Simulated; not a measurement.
# TaTi4: the cost of one run

Program: an electronic-structure code. Level of theory: DFT PBE, scalar-relativistic, plane waves, PAW. These are calculated values, not measurements.

## (1) The system as given

The structure is cubic, space group I-43m (No. 217). The conventional cell has a = 5.749 Å, b = 5.749 Å, c = 5.749 Å, α = 90.00°, β = 90.00°, γ = 90.00°. Ti (site symmetry 3m) is surrounded by 1 Ta at 1.71 Å. Ta (site symmetry -43m) has 4 Ti at 1.71 Å as nearest neighbours.

Structure file:

```cif
data_structure
_symmetry_space_group_name_H-M 'P 1'
_symmetry_Int_Tables_number 1
_cell_length_a 4.9785
_cell_length_b 4.9785
_cell_length_c 4.9785
_cell_angle_alpha 109.471
_cell_angle_beta 109.471
_cell_angle_gamma 109.471
_cell_volume 94.99
loop_
_atom_site_label
_atom_site_type_symbol
_atom_site_fract_x
_atom_site_fract_y
_atom_site_fract_z
_atom_site_occupancy
Ti1 Ti 0.34400 0.34400 0.34400 1
Ti2 Ti 0.65600 0.00000 0.00000 1
Ti3 Ti 0.00000 0.00000 0.65600 1
Ti4 Ti 0.00000 0.65600 0.00000 1
Ta1 Ta 0.00000 0.00000 0.00000 1
```

Recipe of the guess: species swapped into a database cell of SiF4 (I-43m, No. 217), with Ta on the Si sites and Ti on the F sites. Lengths come from tabulated atomic sizes and are only a guess.

## (2) The guess as it stands, on a coarse mesh

File input.yaml:

```yaml
crystal:
  lattice:
    - [-2.87433645, 2.87433645, 2.87433645]
    - [2.87433645, -2.87433645, 2.87433645]
    - [2.87433645, 2.87433645, -2.87433645]
  atoms:
    - { symbol: Ti, position: [0.34400001, 0.34400001, 0.34400001] }
    - { symbol: Ti, position: [0.65599999, 0.0, 0.0] }
    - { symbol: Ti, position: [0.0, 0.0, 0.65599999] }
    - { symbol: Ti, position: [0.0, 0.65599999, 0.0] }
    - { symbol: Ta, position: [0.0, 0.0, 0.0] }
basis:
  ecutwfc: 420
kpoints:
  mp_grid: { grid: [4, 4, 4] }
hamiltonian:
  xc: pbe
scf:
  occupations: { method: gaussian, width: 0.1 }
  lower_state_search: "off"
output:
  forces: true
  stress: true
  eigenvalues: true
```

Launch:

```console
dft run input.yaml --threads 1 --pin off --max-ram 2560MiB --backend cpu --events-out ev --progress --plain --runs-dir out
```

What time and memory should one allow on 1 thread of Intel Xeon 6975P-C (Granite Rapids), shared host?

About 1.6 s, with a peak of 0.37 GiB.
